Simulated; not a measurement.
# Rb3BSb: one candidate structure, part 2 of 3

Aim: relax Rb3BSb from this start, cubic perovskite type (Pm-3m, No. 221), and see where it ends.

DFT r2SCAN, scalar-relativistic, plane waves, PAW. Earlier steps stand in the parts before.

### Step 3. A loose first relaxation

The input, input.yaml:

```yaml
crystal:
  lattice:
    - [5.3045737609, 0.0, 0.0]
    - [0.0, 5.3045737609, 0.0]
    - [0.0, 0.0, 5.3045737609]
  atoms:
    - { symbol: Rb, position: [0.0, 0.5, 0.5] }
    - { symbol: Rb, position: [0.5, 0.0, 0.5] }
    - { symbol: Rb, position: [0.5, 0.5, 0.0] }
    - { symbol: B, position: [0.0, 0.0, 0.0] }
    - { symbol: Sb, position: [0.5, 0.5, 0.5] }
basis:
  ecutwfc: 500
kpoints:
  mp_grid: { grid: [4, 4, 4] }
hamiltonian:
  xc: r2scan
scf:
  occupations: { method: gaussian, width: 0.1 }
  lower_state_search: "off"
output:
  forces: true
  stress: true
  eigenvalues: true
relax:
  adjacent_minimum: "off"
  f_tol: 0.04
  max_steps: 70
  cell: { stress_tol: 0.4 }
```

Launch:

```
> dft run input.yaml --threads 1 --pin off --max-ram 2560MiB --backend cpu --events-out ev --progress --plain --runs-dir out
```

Standard output:

```text
Warning: RAYON_NUM_THREADS=1 ignored (pool sized by the plan → 1); use --threads N
Engine: dft, aarch64-unknown-linux-gnu
Pseudopotentials: kind: paw
Pseudopotential: Rb, paw, valence charge 9, recommended cutoff 500 eV (meta_gga), Rb.paw
Pseudopotential: B, paw, valence charge 3, recommended cutoff 500 eV (meta_gga), B.paw
Pseudopotential: Sb, paw, valence charge 15, recommended cutoff 500 eV (meta_gga), Sb.paw
Functional definition: r2SCAN
  parameter k0 = 0.174
  parameter k1 = 0.065
  parameter a1 = 4.9479
  exchange = r2scan_x(k0 = k0, k1 = k1, a1 = a1)
  correlation = r2scan_c
Crystal: 5 atoms, lattice volume = 149.263 Å³
Basis set: ecut = 500 eV, 3791 PW (Γ), exchange–correlation on 160×160×160 points (64 copies of the dense FFT grid, shifted against one another)
Bands: 28, of which v1, the nominal top of the filled ones, is band 23 counted from 1 (22 counted from 0)
Symmetry: 48 space group operations
Space group: Pm-3m (ITA 221), of the structure as read, at distance tolerance 5.3e-5 Å
k-points: 10 of 64
Non-local potential: Rb, projectors of the file, l = 0: 3, l = 1: 2, l = 2: 2
Non-local potential: B, projectors of the file, l = 0: 2, l = 1: 2, l = 2: 1
Non-local potential: Sb, projectors of the file, l = 0: 2, l = 1: 2, l = 2: 2, l = 3: 2
PAW form: soft (Blöchl's): semilocal exchange-correlation on the pseudo side does not see the compensation charge
PAW frozen core: Rb, regenerated for the run's functional (the file was generated under x = pbe(κ = 0.804, μ = 0.2195149727645171), c = pbe(β = 0.06672455060314922))
PAW frozen core: B, regenerated for the run's functional (the file was generated under x = pbe(κ = 0.804, μ = 0.2195149727645171), c = pbe(β = 0.06672455060314922))
PAW frozen core: Sb, regenerated for the run's functional (the file was generated under x = pbe(κ = 0.804, μ = 0.2195149727645171), c = pbe(β = 0.06672455060314922))
PAW one-centre angular grid: Rb, 302 points (default); XC on 160 Gauss nodes
PAW one-centre angular grid: B, 302 points (default); XC on 160 Gauss nodes
PAW one-centre angular grid: Sb, 590 points (default); XC on 160 Gauss nodes
Initial density: superposition of atomic densities (neutral atoms: chi_scale 0, normalization atom), corrected by the library's trained network
Initial wavefunctions: pseudopotential atomic-orbital guess
Functional: x = r2scan, c = r2scan; τ floored in thin density (d = 2e-4 eV/Å³)
SCF iter   1: F=-16475.227539 eV  HF=-16476.675174 eV  |F-HF|=1.45e0  |Δ(HF+E_count)|=         —  Δρ=1.53e-2  dr2=1.82e0  dr2_τ=5.13e-2  ethr=1.77e-3  ⟨swp⟩=8.1  Hψ=1570  notcnv=0
preconditioner: auto → Kerker (q_TF=auto, 2.234 Å⁻¹)  [metal: Δε(μ)=0.017 eV  Ē_g=11.229 eV  σ=0.100 eV  W_gap=0.10  n_scr=26 (ndim 8)  ℏωp=16.4 eV  f_vac=0.000  D(μ)=12.67/eV (n_scr^D=146)]
SCF iter   2: F=-16476.672290 eV  HF=-16476.681395 eV  |F-HF|=9.10e-3  |Δ(HF+E_count)|=   6.22e-3  Δρ=5.12e-3  dr2=5.13e-2  dr2_τ=1.89e-2  ethr=1.77e-3  ⟨swp⟩=2.8  Hψ=456  notcnv=0  defer=2
SCF iter   3: F=-16476.696958 eV  HF=-16476.693419 eV  |F-HF|=3.54e-3  |Δ(HF+E_count)|=   1.20e-2  Δρ=2.84e-3  dr2=1.08e-2  dr2_τ=3.03e-4  ethr=1.14e-4  ⟨swp⟩=2.0  Hψ=374  notcnv=0  defer=2
SCF iter   4: F=-16476.693876 eV  HF=-16476.699596 eV  |F-HF|=5.72e-3  |Δ(HF+E_count)|=   6.18e-3  Δρ=9.67e-4  dr2=7.51e-3  dr2_τ=1.03e-4  ethr=2.41e-5  ⟨swp⟩=2.0  Hψ=382  notcnv=0  defer=2
SCF iter   5: F=-16476.698246 eV  HF=-16476.699234 eV  |F-HF|=9.88e-4  |Δ(HF+E_count)|=   3.62e-4  Δρ=4.11e-4  dr2=1.26e-3  dr2_τ=7.48e-6  ethr=1.67e-5  ⟨swp⟩=1.4  Hψ=340  notcnv=0  defer=2
SCF iter   6: F=-16476.699135 eV  HF=-16476.699147 eV  |F-HF|=1.20e-5  |Δ(HF+E_count)|=   8.67e-5  Δρ=7.13e-5  dr2=2.89e-5  dr2_τ=1.75e-7  ethr=2.80e-6  ⟨swp⟩=1.9  Hψ=340  notcnv=0  defer=2
SCF iter   7: F=-16476.699159 eV  HF=-16476.699159 eV  |F-HF|=3.09e-7  |Δ(HF+E_count)|=   1.15e-5  Δρ=1.61e-5  dr2=6.81e-7  dr2_τ=2.01e-8  ethr=6.42e-8  ⟨swp⟩=2.7  Hψ=417  notcnv=0  defer=2
SCF iter   8: F=-16476.699159 eV  HF=-16476.699159 eV  |F-HF|=6.88e-9  |Δ(HF+E_count)|=   5.41e-7  Δρ=4.67e-6  dr2=5.60e-8  dr2_τ=6.97e-10  ethr=2.22e-10  ⟨swp⟩=9.1  Hψ=1467  notcnv=0
SCF 1 converged in 8 iterations: F = -16476.699159 eV  dr2 = 5.60e-8
relax step   1: F+E_penalty+E_count = -16476.69915945 eV  Δ(F+E_penalty+E_count) = +0.000e0 eV  max|allowed force component| = 1.741e-29 eV/Å  Δτ_max = 0.0000 Å  P = +26.378 GPa  Ω = 149.263 Å³  (8 SCF iters, dr2 threshold 1.00e-7 eV, accepted)
Crystal: 5 atoms, lattice volume = 172.174 Å³
Basis set: ecut = 500 eV, 4385 PW (Γ), exchange–correlation on 160×160×160 points (64 copies of the dense FFT grid, shifted against one another)
Initial density: handed on by an earlier stage of this run
Initial wavefunctions: those handed on with the density
iter 1 solved again at ethr=2.30e-4 eV; its pass at ethr=3.10e-3 eV (dr2=1.04e-1 eV) is discarded
SCF iter   1: F=-16479.593305 eV  HF=-16478.934010 eV  |F-HF|=6.59e-1  |Δ(HF+E_count)|=         —  Δρ=5.03e-3  dr2=1.05e-1  dr2_τ=2.04e-1  ethr=2.30e-4  ⟨swp⟩=1.1  Hψ=1832  notcnv=0
preconditioner: auto → Kerker (q_TF=auto, 2.182 Å⁻¹)  [metal: Δε(μ)=0.041 eV  Ē_g=11.044 eV  σ=0.100 eV  W_gap=0.23  n_scr=26 (ndim 8)  ℏωp=15.2 eV  f_vac=0.000  D(μ)=10.30/eV (n_scr^D=92)]
SCF iter   2: F=-16479.674915 eV  HF=-16479.680568 eV  |F-HF|=5.65e-3  |Δ(HF+E_count)|=   7.47e-1  Δρ=1.80e-3  dr2=1.43e-2  dr2_τ=9.87e-4  ethr=2.30e-4  ⟨swp⟩=2.9  Hψ=595  notcnv=0
SCF iter   3: F=-16479.680925 eV  HF=-16479.681141 eV  |F-HF|=2.16e-4  |Δ(HF+E_count)|=   5.73e-4  Δρ=1.07e-3  dr2=3.08e-3  dr2_τ=6.49e-5  ethr=3.18e-5  ⟨swp⟩=1.9  Hψ=350  notcnv=0
SCF iter   4: F=-16479.681069 eV  HF=-16479.681590 eV  |F-HF|=5.21e-4  |Δ(HF+E_count)|=   4.49e-4  Δρ=5.19e-4  dr2=1.54e-3  dr2_τ=2.33e-5  ethr=6.84e-6  ⟨swp⟩=2.0  Hψ=356  notcnv=0
SCF iter   5: F=-16479.681780 eV  HF=-16479.681820 eV  |F-HF|=4.01e-5  |Δ(HF+E_count)|=   2.30e-4  Δρ=1.47e-4  dr2=1.14e-4  dr2_τ=7.82e-7  ethr=3.42e-6  ⟨swp⟩=3.0  Hψ=491  notcnv=0
SCF iter   6: F=-16479.681821 eV  HF=-16479.681835 eV  |F-HF|=1.48e-5  |Δ(HF+E_count)|=   1.56e-5  Δρ=5.90e-5  dr2=1.98e-5  dr2_τ=1.92e-7  ethr=2.54e-7  ⟨swp⟩=3.0  Hψ=553  notcnv=0
SCF iter   7: F=-16479.681832 eV  HF=-16479.681834 eV  |F-HF|=2.29e-6  |Δ(HF+E_count)|=   1.23e-6  Δρ=2.35e-5  dr2=3.88e-6  dr2_τ=7.94e-8  ethr=4.40e-8  ⟨swp⟩=2.3  Hψ=366  notcnv=0
SCF iter   8: F=-16479.681834 eV  HF=-16479.681834 eV  |F-HF|=2.34e-7  |Δ(HF+E_count)|=   1.03e-7  Δρ=1.01e-5  dr2=5.28e-7  dr2_τ=1.06e-8  ethr=8.63e-9  ⟨swp⟩=1.6  Hψ=301  notcnv=0
SCF iter   9: F=-16479.681834 eV  HF=-16479.681834 eV  |F-HF|=1.03e-8  |Δ(HF+E_count)|=   3.53e-8  Δρ=2.14e-6  dr2=9.89e-9  dr2_τ=3.50e-10  ethr=1.11e-9  ⟨swp⟩=8.3  Hψ=1287  notcnv=0
SCF 2 converged in 9 iterations: F = -16479.681834 eV  dr2 = 9.89e-9
relax step   2: F+E_penalty+E_count = -16479.68183406 eV  Δ(F+E_penalty+E_count) = -2.983e0 eV  max|allowed force component| = 9.322e-29 eV/Å  Δτ_max = 0.0000 Å  P = +16.313 GPa  Ω = 172.174 Å³  energy of the carried Pulay correction = -2.538e-3 eV  (9 SCF iters, dr2 threshold 5.00e-7 eV, accepted)
Crystal: 5 atoms, lattice volume = 197.317 Å³
Basis set: ecut = 500 eV, 4945 PW (Γ), exchange–correlation on 160×160×160 points (64 copies of the dense FFT grid, shifted against one another)
iter 1 solved again at ethr=1.07e-3 eV; its pass at ethr=3.10e-3 eV (dr2=4.84e-1 eV) is discarded
SCF iter   1: F=-16481.320689 eV  HF=-16481.040923 eV  |F-HF|=2.80e-1  |Δ(HF+E_count)|=         —  Δρ=7.27e-3  dr2=4.92e-1  dr2_τ=1.65e-1  ethr=1.07e-3  ⟨swp⟩=1.2  Hψ=1852  notcnv=0
preconditioner: auto → LDOS  [metal: Δε(μ)=0.019 eV  Ē_g=10.779 eV  σ=0.100 eV  W_gap=0.11  n_scr=26 (ndim 8)  ℏωp=14.2 eV  f_vac=0.017  D(μ)=13.62/eV (n_scr^D=146)  β→1.0]
SCF iter   2: F=-16481.595622 eV  HF=-16481.723924 eV  |F-HF|=1.28e-1  |Δ(HF+E_count)|=   6.83e-1  Δρ=4.17e-3  dr2=1.59e-1  dr2_τ=2.34e-3  ethr=1.07e-3  ⟨swp⟩=3.9  Hψ=586  notcnv=0
SCF iter   3: F=-16481.691263 eV  HF=-16481.719524 eV  |F-HF|=2.83e-2  |Δ(HF+E_count)|=   4.40e-3  Δρ=2.14e-3  dr2=3.36e-2  dr2_τ=8.42e-4  ethr=3.54e-4  ⟨swp⟩=2.0  Hψ=383  notcnv=0  defer=2
SCF iter   4: F=-16481.716598 eV  HF=-16481.716778 eV  |F-HF|=1.81e-4  |Δ(HF+E_count)|=   2.75e-3  Δρ=4.66e-4  dr2=7.43e-4  dr2_τ=3.22e-5  ethr=7.46e-5  ⟨swp⟩=1.7  Hψ=353  notcnv=0  defer=2
SCF iter   5: F=-16481.716439 eV  HF=-16481.716966 eV  |F-HF|=5.27e-4  |Δ(HF+E_count)|=   1.88e-4  Δρ=3.33e-4  dr2=6.73e-4  dr2_τ=3.11e-6  ethr=1.65e-6  ⟨swp⟩=2.1  Hψ=555  notcnv=0  defer=2
SCF iter   6: F=-16481.716785 eV  HF=-16481.716924 eV  |F-HF|=1.39e-4  |Δ(HF+E_count)|=   4.16e-5  Δρ=1.87e-4  dr2=1.69e-4  dr2_τ=7.86e-7  ethr=1.50e-6  ⟨swp⟩=2.0  Hψ=492  notcnv=0  defer=2
SCF iter   7: F=-16481.716823 eV  HF=-16481.716895 eV  |F-HF|=7.16e-5  |Δ(HF+E_count)|=   3.00e-5  Δρ=1.08e-4  dr2=8.72e-5  dr2_τ=6.08e-7  ethr=3.76e-7  ⟨swp⟩=2.1  Hψ=335  notcnv=0  defer=2
SCF iter   8: F=-16481.716877 eV  HF=-16481.716882 eV  |F-HF|=5.52e-6  |Δ(HF+E_count)|=   1.24e-5  Δρ=3.84e-5  dr2=7.19e-6  dr2_τ=9.99e-8  ethr=1.94e-7  ⟨swp⟩=2.0  Hψ=323  notcnv=0  defer=2
SCF iter   9: F=-16481.716881 eV  HF=-16481.716881 eV  |F-HF|=1.75e-7  |Δ(HF+E_count)|=   9.46e-7  Δρ=1.01e-5  dr2=4.10e-7  dr2_τ=6.13e-9  ethr=1.11e-9  ⟨swp⟩=5.0  Hψ=1507  notcnv=0
SCF 3 converged in 9 iterations: F = -16481.716881 eV  dr2 = 4.10e-7
relax step   3: F+E_penalty+E_count = -16481.71688097 eV  Δ(F+E_penalty+E_count) = -2.035e0 eV  max|allowed force component| = 6.686e-30 eV/Å  Δτ_max = 0.0000 Å  P = +10.228 GPa  Ω = 197.317 Å³  energy of the carried Pulay correction = -4.940e-3 eV  (9 SCF iters, dr2 threshold 5.00e-7 eV, accepted)
[... from here on, the SCF cycles and remarks between the steps are left out ...]
relax step   4: F+E_penalty+E_count = -16483.10697499 eV  Δ(F+E_penalty+E_count) = -1.390e0 eV  max|allowed force component| = 2.273e-29 eV/Å  Δτ_max = 0.0000 Å  P = +6.322 GPa  Ω = 224.796 Å³  energy of the carried Pulay correction = -7.204e-3 eV  (10 SCF iters, dr2 threshold 5.00e-7 eV, accepted)
relax step   5: F+E_penalty+E_count = -16484.01259478 eV  Δ(F+E_penalty+E_count) = -9.056e-1 eV  max|allowed force component| = 1.365e-29 eV/Å  Δτ_max = 0.0000 Å  P = +3.585 GPa  Ω = 254.715 Å³  energy of the carried Pulay correction = -9.330e-3 eV  (9 SCF iters, dr2 threshold 5.00e-7 eV, accepted)
relax step   6: F+E_penalty+E_count = -16484.51968670 eV  Δ(F+E_penalty+E_count) = -5.071e-1 eV  max|allowed force component| = 2.380e-29 eV/Å  Δτ_max = 0.0000 Å  P = +1.558 GPa  Ω = 287.178 Å³  energy of the carried Pulay correction = -1.132e-2 eV  (8 SCF iters, dr2 threshold 5.00e-7 eV, accepted)
relax step   7: F+E_penalty+E_count = -16484.67332837 eV  Δ(F+E_penalty+E_count) = -1.536e-1 eV  max|allowed force component| = 2.592e-29 eV/Å  Δτ_max = 0.0000 Å  P = +0.091 GPa  Ω = 318.281 Å³  energy of the carried Pulay correction = -1.299e-2 eV  (9 SCF iters, dr2 threshold 5.00e-7 eV, accepted)
relax step   8: F+E_penalty+E_count = -16484.82595289 eV  Δ(F+E_penalty+E_count) = -1.526e-1 eV  max|allowed force component| = 4.603e-29 eV/Å  Δτ_max = 0.0000 Å  P = +0.719 GPa  Ω = 318.281 Å³  stress off target by 7.19e-1 GPa  SCF on the basis re-selected at this cell (its energy is not comparable with the rows above)  (9 SCF iters)
relax step   9: F+E_penalty+E_count = -16484.87796702 eV  Δ(F+E_penalty+E_count) = -5.201e-2 eV  max|allowed force component| = 6.016e-29 eV/Å  Δτ_max = 0.0000 Å  P = +0.285 GPa  Ω = 335.533 Å³  energy of the carried Pulay correction = -1.035e-3 eV  (8 SCF iters, dr2 threshold 5.00e-7 eV, accepted)
relax step  10: F+E_penalty+E_count = -16484.88912782 eV  Δ(F+E_penalty+E_count) = -1.116e-2 eV  max|allowed force component| = 3.775e-29 eV/Å  Δτ_max = 0.0000 Å  P = +0.034 GPa  Ω = 347.904 Å³  energy of the carried Pulay correction = -1.887e-3 eV  (10 SCF iters, accepted)
Basis set: ecut = 500 eV, 8829 PW (Γ), exchange–correlation on 216×216×216 points (64 copies of the dense FFT grid, shifted against one another)
iter 1 solved again at ethr=3.12e-6 eV; its pass at ethr=3.10e-3 eV (dr2=1.41e-3 eV) is discarded
SCF iter   1: F=-16484.890817 eV  HF=-16484.890804 eV  |F-HF|=1.27e-5  |Δ(HF+E_count)|=         —  Δρ=7.64e-5  dr2=2.24e-6  dr2_τ=1.79e-5  ethr=3.12e-6  ⟨swp⟩=3.0  Hψ=2094  notcnv=0
eigensolver tolerance schedule: the retry pair's looser diagonalisation over-reported the residual by 625.66 of it (diagonalisation noise at 1.71 of the residual, at the tolerance the schedule requests for it); recorded, not acted on — ethr = c·dr2/N_el stays at c = 1.0e-1
preconditioner: auto → LDOS  [metal: Δε(μ)=0.050 eV  Ē_g=3.274 eV  σ=0.100 eV  W_gap=0.27  n_scr=32 (ndim 8)  ℏωp=6.0 eV  f_vac=0.232  D(μ)=17.83/eV (n_scr^D=170)  β→1.0]
SCF iter   2: F=-16484.890982 eV  HF=-16484.890983 eV  |F-HF|=1.66e-7  |Δ(HF+E_count)|=   1.79e-4  Δρ=1.20e-5  dr2=3.57e-7  dr2_τ=1.35e-7  ethr=4.98e-9  ⟨swp⟩=3.4  Hψ=646  notcnv=0
SCF iter   3: F=-16484.890983 eV  HF=-16484.890983 eV  |F-HF|=5.02e-8  |Δ(HF+E_count)|=   3.18e-8  Δρ=2.76e-6  dr2=5.76e-8  dr2_τ=5.14e-9  ethr=7.93e-10  ⟨swp⟩=2.1  Hψ=459  notcnv=0
SCF iter   4: F=-16484.890983 eV  HF=-16484.890983 eV  |F-HF|=3.15e-9  |Δ(HF+E_count)|=   1.35e-8  Δρ=5.25e-7  dr2=3.84e-9  dr2_τ=4.08e-10  ethr=1.28e-10  ⟨swp⟩=2.2  Hψ=457  notcnv=0
SCF iter   5: F=-16484.890983 eV  HF=-16484.890983 eV  |F-HF|=4.84e-10  |Δ(HF+E_count)|=  2.18e-11  Δρ=2.06e-7  dr2=6.17e-10  dr2_τ=1.55e-12  ethr=7.11e-12  ⟨swp⟩=6.8  Hψ=1218  notcnv=0
SCF 11 converged in 5 iterations: F = -16484.890983 eV  dr2 = 6.17e-10
relax step  11: F+E_penalty+E_count = -16484.89098260 eV  Δ(F+E_penalty+E_count) = -1.855e-3 eV  max|allowed force component| = 2.090e-29 eV/Å  Δτ_max = 0.0000 Å  P = +0.033 GPa  Ω = 347.904 Å³  stress off target by 3.35e-2 GPa  SCF on the basis re-selected at this cell (its energy is not comparable with the rows above)  (5 SCF iters)
basis re-selected at this cell: Δ(F+E_penalty+E_count) = -1.855e-3 eV, ΔP = -0.000 GPa vs the last step (what re-selecting the basis moved, of the pressure what is left beyond the Pulay correction that the steps carried, after the strain that the cell walked since its last selection, with what the two solves' SCF thresholds leave and, on support functions, any second-order correction that the steps lacked; it is no measure of the basis error at this ecutwfc). The dense FFT grid was sized anew with the basis: this SCF ran on 54×54×54 points, the steps before it on 50×50×50, so part of this shift can come from that change (see relax.cell in the input reference). This SCF's stress stands 3.35e-2 GPa from its target on what of the cell is left free (relax.cell.stress_tol is 4.00e-1 GPa) and its largest allowed force component is 2.09e-29 eV/Å (relax.f_tol is 4.00e-2 eV/Å): within both
SCF converged after 5 iterations
Free energy (F): -16484.890983 eV
Harris-Foulkes:  -16484.890983 eV  (|F-HF|=4.84e-10)
Internal energy: -16484.801838 eV  (E = F + TS)
E sigma→0 (E₀):  -16484.846410 eV
Entropy (-TS):   -0.089144 eV (-17.829 meV/atom)
Fermi energy:    1.328328 eV
--- Per-component energies (eV) ---
  E_band       = -642.919315
  E_kinetic    = 816.615740
  E_local      = -5141.934751  (includes V_loc(G=0)·N_el)
  E_nonlocal   = 896.180169
  E_hartree    = 1980.179047
  E_xc         = -523.747681
  E_vxc        = -584.999165  (∫ρ·V_xc dr)
  E_paw        = -12586.841947  (= ΣΔE_a)
  E_vpaw       = -623.301181  (= ΣTr[D̂ρ^β])
  E_aug_tail   = -0.000002  (compensation charges beyond the density's cutoff)
  E_vtau       = 34.162059  (kinetic-family band-sum trace: ∫τ·v_τ [+ j·A + Jᵃ·Aᵃ] dr)
  E_ewald      = -1925.299226
  E_core_change = 0.046813  (= ΣΔE_core)
  E_smearing   = -0.089144  (= −TS)
  E_closure    = -0.000000  (closes the sum)
  Σ components = -16484.890983   (vs F -16484.890983, Δ=0.00e0)
--- Forces (eV/Å), atoms counted from 1 ---
  atom   1  Rb    -0.00000000     0.00000000    -0.00000000
  atom   2  Rb    -0.00000000     0.00000000     0.00000000
  atom   3  Rb     0.00000000     0.00000000     0.00000000
  atom   4  B      0.00000000     0.00000000     0.00000000
  atom   5  Sb    -0.00000000     0.00000000    -0.00000000
  max |Σ_I F_I| component: 4.27e-29 eV/Å
--- Stress (GPa, compression-positive) ---
        0.033456       0.000000      -0.000000
        0.000000       0.033456      -0.000000
       -0.000000      -0.000000       0.033456
  P = ⅓ Tr σ = 0.0335 GPa (0.335 kbar)
--- Band table (eV; the first three rows and the last of 10) ---
  k-point 0: bands = ["-27.3886", "-27.3852", "-27.3852", "-26.6048", "-26.6048", "-26.5956", "-26.5956", "-26.5956", "-11.0148", "-11.0148", "-11.0148", "-10.9930", "-10.9930", "-10.9930", "-10.8052", "-10.8052", "-10.8052", "-6.4845", "-4.6793", "1.1863", "1.1863", "1.1863", "1.6572", "1.6572", "1.6572", "2.3600", "3.9093", "3.9093"]
  k-point 1: bands = ["-27.3880", "-27.3852", "-27.3850", "-26.6057", "-26.6048", "-26.5956", "-26.5956", "-26.5956", "-11.0113", "-11.0106", "-11.0106", "-10.9948", "-10.9948", "-10.9934", "-10.8233", "-10.8075", "-10.8075", "-6.4098", "-4.6746", "0.8647", "1.2139", "1.2139", "1.2853", "1.5658", "1.5658", "2.9114", "4.1086", "4.1505"]
  k-point 2: bands = ["-27.3874", "-27.3852", "-27.3848", "-26.6066", "-26.6048", "-26.5956", "-26.5956", "-26.5956", "-11.0071", "-11.0041", "-11.0041", "-10.9989", "-10.9989", "-10.9938", "-10.8420", "-10.8097", "-10.8097", "-6.3327", "-4.6701", "0.5493", "1.1048", "1.2614", "1.2614", "1.4590", "1.4590", "3.6402", "3.8307", "4.5646"]
  k-point 9: bands = ["-27.3848", "-27.3848", "-27.3848", "-26.6076", "-26.6076", "-26.5956", "-26.5956", "-26.5956", "-11.0301", "-11.0301", "-11.0301", "-10.9981", "-10.9690", "-10.9690", "-10.9690", "-10.7571", "-10.7571", "-6.0401", "-4.6606", "0.4697", "0.4697", "0.4697", "1.3046", "1.3046", "1.3046", "4.8179", "4.8179", "4.8179"]
--- Relaxed structure (9 steps of the walk, 9 accepted, 2 SCFs on fresh bases) ---
  F+E_penalty+E_count = -16484.89098260 eV   max|allowed force component| = 2.090e-29 eV/Å   (the final SCF, on the basis selected at the relaxed cell)
  cell:  # Å, volume = 347.9044 Å³
    - [7.033205575230793, -4.533960077411627e-34, -7.703719777548943e-33]
    - [5.581184484672177e-33, 7.033205575230793, 1.2839532962581574e-34]
    - [-3.3382785702712086e-33, -6.419766481290786e-34, 7.033205575230793]
  atoms:
    - { symbol: Rb, position: [-1.6073397639021095e-37, 0.5, 0.5] }
    - { symbol: Rb, position: [0.5, 1.5600650637442234e-37, 0.5] }
    - { symbol: Rb, position: [0.5, 0.5, -7.563951852083739e-38] }
    - { symbol: B, position: [-1.8909880374545263e-38, -4.349272313069991e-37, 1.8909879627445244e-38] }
    - { symbol: Sb, position: [0.5, 0.5, 0.5] }
```

Wall time 2.6 min (1 thread of Arm Neoverse V1, shared host); peak memory 1.2 GiB.

Relaxation path:

```
step  energy from step 1 (eV/cell)  largest force component (eV/Å)  pressure (GPa)  volume (Å³)
   1                        0.0000                          0.0000           26.38       149.26
   2                       -2.9827                          0.0000           16.31       172.17
   3                       -5.0177                          0.0000           10.23       197.32
   4                       -6.4078                          0.0000            6.32       224.80
   5                       -7.3134                          0.0000            3.59       254.72
   6                       -7.8205                          0.0000            1.56       287.18
   7                       -7.9742                          0.0000            0.09       318.28
   8                       -8.1268                          0.0000            0.72       318.28
   9                       -8.1788                          0.0000            0.28       335.53
  10                       -8.1900                          0.0000            0.03       347.90
  11                       -8.1918                          0.0000            0.03       347.90
```

Step 1 is the start. Steps 8, 11 each repeat the geometry before them on a plane-wave basis chosen anew, so the energy can jump there without any move.

|  | before | after | change |
| --- | --- | --- | --- |
| a (Å) | 5.305 | 7.033 | +32.6 % |
| b (Å) | 5.305 | 7.033 | +32.6 % |
| c (Å) | 5.305 | 7.033 | +32.6 % |
| volume (Å³/atom) | 29.85 | 69.58 | +133.1 % |
| shortest distance (Å) | 2.652 | 3.517 | +32.6 % |
| space group (0.01 Å) | Pm-3m | Pm-3m | same |

The run keeps the 48 symmetry operations of the start, so it could not have lowered the symmetry.

[end of part 2 of 3]
